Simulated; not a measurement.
# ZrRh: the cost of one run

Program: an electronic-structure code. Level of theory: DFT PBE, scalar-relativistic, plane waves, PAW. These are calculated values, not measurements.

2 further runs of the same task are left out: 2 that didn't finish.

## Step 1: Starting point

It takes space group R-3m (No. 166, trigonal). Conventional cell: a = 2.758 Å, b = 2.758 Å, c = 13.486 Å, α = 90.00°, β = 90.00°, γ = 120.00°. Pd (site symmetry -3m) is surrounded by 6 Rh at 2.75 Å and 6 Pd at 2.76 Å. Rh (site symmetry -3m) is surrounded by 6 Pd at 2.75 Å and 6 Rh at 2.76 Å.

Coordinates:

```cif
data_structure
_symmetry_space_group_name_H-M 'R-3m:H'
_symmetry_Int_Tables_number 166
_cell_length_a 2.7584
_cell_length_b 2.7584
_cell_length_c 13.4857
_cell_angle_alpha 90.000
_cell_angle_beta 90.000
_cell_angle_gamma 120.000
_cell_volume 88.86
loop_
_atom_site_label
_atom_site_type_symbol
_atom_site_symmetry_multiplicity
_atom_site_Wyckoff_symbol
_atom_site_fract_x
_atom_site_fract_y
_atom_site_fract_z
_atom_site_occupancy
Pd1 Pd 3 a 0.00000 0.00000 0.00000 1
Rh1 Rh 3 b 0.66667 0.33333 0.83333 1
```

The structure comes from the Materials Project (structure only).

## Step 2: One element swapped, cell strained: Pd → Zr, first probe

Against the listed cell: Zr takes all sites of Pd, and lengths are scaled by 1.077 as a first guess of the size; strain xx, yy, zz, yz, xz, xy = +1.6, +1.6, +7.6, +0.0, +0.0, +0.0 %.

Input file input.yaml:

```yaml
crystal:
  lattice:
    - [1.509323399, 0.8714082707, 5.2097529648]
    - [-1.509323399, 0.8714082707, 5.2097529648]
    - [0.0, -1.7428165414, 5.2097529648]
  atoms:
    - { symbol: Zr, position: [0.0, 0.0, 0.0] }
    - { symbol: Rh, position: [0.5, 0.5, 0.5] }
basis:
  ecutwfc: 420
kpoints:
  mp_grid: { grid: [9, 9, 9] }
hamiltonian:
  xc: pbe
scf:
  occupations: { method: gaussian, width: 0.1 }
output:
  forces: true
  stress: true
  eigenvalues: true
```

Launch:

```bash
$ dft run input.yaml --threads 1 --pin off --max-ram 1331MiB --backend cpu --events-out ev --progress --plain --runs-dir out
```

What time and memory should one allow on 1 thread of an Arm CPU, shared host?

About 6.4 s, with a peak of 0.35 GiB.
